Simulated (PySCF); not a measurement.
**GeH2 (SMILES [H][Ge][H]): HF/cc-pVQZ**

What is the vertical singlet–triplet gap of GeH2 at HF/cc-pVQZ? Input form: a Python script.

The results are computed with PySCF 2.14.0.

## 1. Starting point

The species is GeH2 (3 atoms), meant as a singlet with charge 0. As SMILES, `[H][Ge][H]`. The shape comes from GFN2-xTB, which is rough for such elements, and wasn't checked as a minimum.

Bond lengths: Ge1–H2 1.609 Å, Ge1–H3 1.607 Å. Angles: H2–Ge1–H3 86.5°.

## 2. The energy at HF/cc-pVQZ

File job.py:

```python
from pyscf import gto

molecule = gto.M(
    atom=[
    ('Ge', (0.004590, -0.009050, -0.781020)),
    ('H', (1.098840, -0.017820, 0.398440)),
    ('H', (-1.103430, 0.026870, 0.382580)),
],
    basis='cc-pvqz',
    charge=0,
    max_memory=1860,
    verbose=3,
)

calc0 = molecule.RHF()
calc0.conv_tol = 1e-10
calc0.kernel()
if not calc0.converged:
    calc0 = calc0.newton().run(calc0.mo_coeff, calc0.mo_occ)

etot = calc0.e_tot
print('E = %.10f Eh' % etot)
```

On the command line:

```
OMP_NUM_THREADS=1 python job.py
```

Log:

```text
converged SCF energy = -2076.51777599061
E = -2076.5177759906 Eh
```

Run time: 5.1 s. Hardware: 1 thread of Arm Neoverse V2, shared host; peak memory 0.4 GiB.

## 3. The triplet at the same level

File calc.py:

```python
from pyscf import gto

system = gto.M(
    atom='''
Ge       0.004590      -0.009050      -0.781020
H        1.098840      -0.017820       0.398440
H       -1.103430       0.026870       0.382580
''',
    basis='cc-pvqz',
    spin=2,
    max_memory=1860,
    verbose=4,
)

calc0 = system.UHF()
calc0.conv_tol = 1e-10
calc0.kernel()
if not calc0.converged:
    calc0 = calc0.newton().run(calc0.mo_coeff, calc0.mo_occ)

e_final = calc0.e_tot
print('E(%s) = %.9f' % ('HF', e_final))
```

On the command line:

```
OMP_NUM_THREADS=1 python calc.py
```

Log:

```text
PySCF version 2.14.0

[INPUT] num. atoms = 3
[INPUT] num. electrons = 34
[INPUT] charge = 0
[INPUT] spin (= nelec alpha-beta = 2S) = 2
[INPUT] symmetry False subgroup None
[INPUT] Mole.unit = angstrom
[INPUT] Symbol           X                Y                Z      unit          X                Y                Z       unit  Magmom
[INPUT]  1 Ge     0.004590000000  -0.009050000000  -0.781020000000 AA    0.008673842912  -0.017102021427  -1.475913897808 Bohr   0.0
[INPUT]  2 H      1.098840000000  -0.017820000000   0.398440000000 AA    2.076506654717  -0.033674919540   0.752942477072 Bohr   0.0
[INPUT]  3 H     -1.103430000000   0.026870000000   0.382580000000 AA   -2.085180497629   0.050776940967   0.722971420736 Bohr   0.0

nuclear repulsion = 21.3015695193692
number of shells = 35
number of NR pGTOs = 216
number of NR cGTOs = 128
basis = cc-pvqz
ecp = {}

******** <class 'pyscf.scf.uhf.UHF'> ********
method = UHF
initial guess = minao
damping factor = 0
level_shift factor = 0
DIIS = <class 'pyscf.scf.diis.CDIIS'>
diis_start_cycle = 1
diis_space = 8
diis_damp = 0
SCF conv_tol = 1e-10
SCF conv_tol_grad = None
SCF max_cycles = 50
direct_scf = True
direct_scf_tol = 1e-13
number electrons alpha = 18  beta = 16
Set gradient conv threshold to 1e-05
init E= -2075.57235019007
[... the frontier-level lines of each cycle are left out ...]


cycle= 1 E= -2076.44656181998  delta_E= -0.874  |g|= 0.185  |ddm|=  1.8
cycle= 2 E= -2076.47367089092  delta_E= -0.0271  |g|= 0.11  |ddm|= 0.325
cycle= 3 E= -2076.47844557568  delta_E= -0.00477  |g|= 0.0332  |ddm|= 0.142
cycle= 4 E= -2076.48067966017  delta_E= -0.00223  |g|= 0.0121  |ddm|= 0.0869
cycle= 5 E= -2076.48107844225  delta_E= -0.000399  |g|= 0.00484  |ddm|= 0.0363
cycle= 6 E= -2076.48115841053  delta_E= -8e-05  |g|= 0.00265  |ddm|= 0.0134
cycle= 7 E= -2076.48118745783  delta_E= -2.9e-05  |g|= 0.00142  |ddm|= 0.00818
cycle= 8 E= -2076.48119767754  delta_E= -1.02e-05  |g|= 0.000502  |ddm|= 0.00635
cycle= 9 E= -2076.4811988397  delta_E= -1.16e-06  |g|= 0.000147  |ddm|= 0.00269
cycle= 10 E= -2076.48119890536  delta_E= -6.57e-08  |g|= 3.02e-05  |ddm|= 0.000607
cycle= 11 E= -2076.48119890708  delta_E= -1.72e-09  |g|= 6.01e-06  |ddm|= 7.85e-05
cycle= 12 E= -2076.48119890715  delta_E= -7.55e-11  |g|= 2.33e-06  |ddm|= 1.9e-05
Extra cycle  E= -2076.48119890717  delta_E= -1.18e-11  |g|= 1.75e-06  |ddm|= 3.81e-06
converged SCF energy = -2076.48119890717  <S^2> = 2.0063079  2S+1 = 3.0042023
E(HF) = -2076.481198907
```

Wall time 7.5 s (1 thread of Arm Neoverse V2, shared host); peak memory 0.4 GiB.

## 4. Results

Level: HF/cc-pVQZ.

| quantity | value |
| --- | --- |
| singlet: total energy | -2076.51778 Eh |
| singlet: dipole moment | 0.21 D |
| singlet: HOMO energy | -9.37 eV |
| singlet: LUMO energy | -0.05 eV |
| singlet: HOMO–LUMO gap | 9.32 eV |
| triplet: total energy | -2076.48120 Eh |
| triplet: dipole moment | 0.90 D |
| triplet: HOMO energy (highest over α and β) | -8.25 eV |
| triplet: LUMO energy (lowest over α and β) | -0.67 eV |
| triplet: ⟨S²⟩ | 2.006 |
| vertical energy of the triplet above the singlet | 0.995 eV |

In words: At this shape the triplet lies 1.00 eV (23.0 kcal/mol) above the singlet. Mulliken charges (singlet) run from -0.15 on H2 to +0.30 on Ge1; in a basis this large or diffuse they mean little. Mulliken charges (triplet) run from -0.09 on H2 to +0.18 on Ge1; in a basis this large or diffuse they mean little.
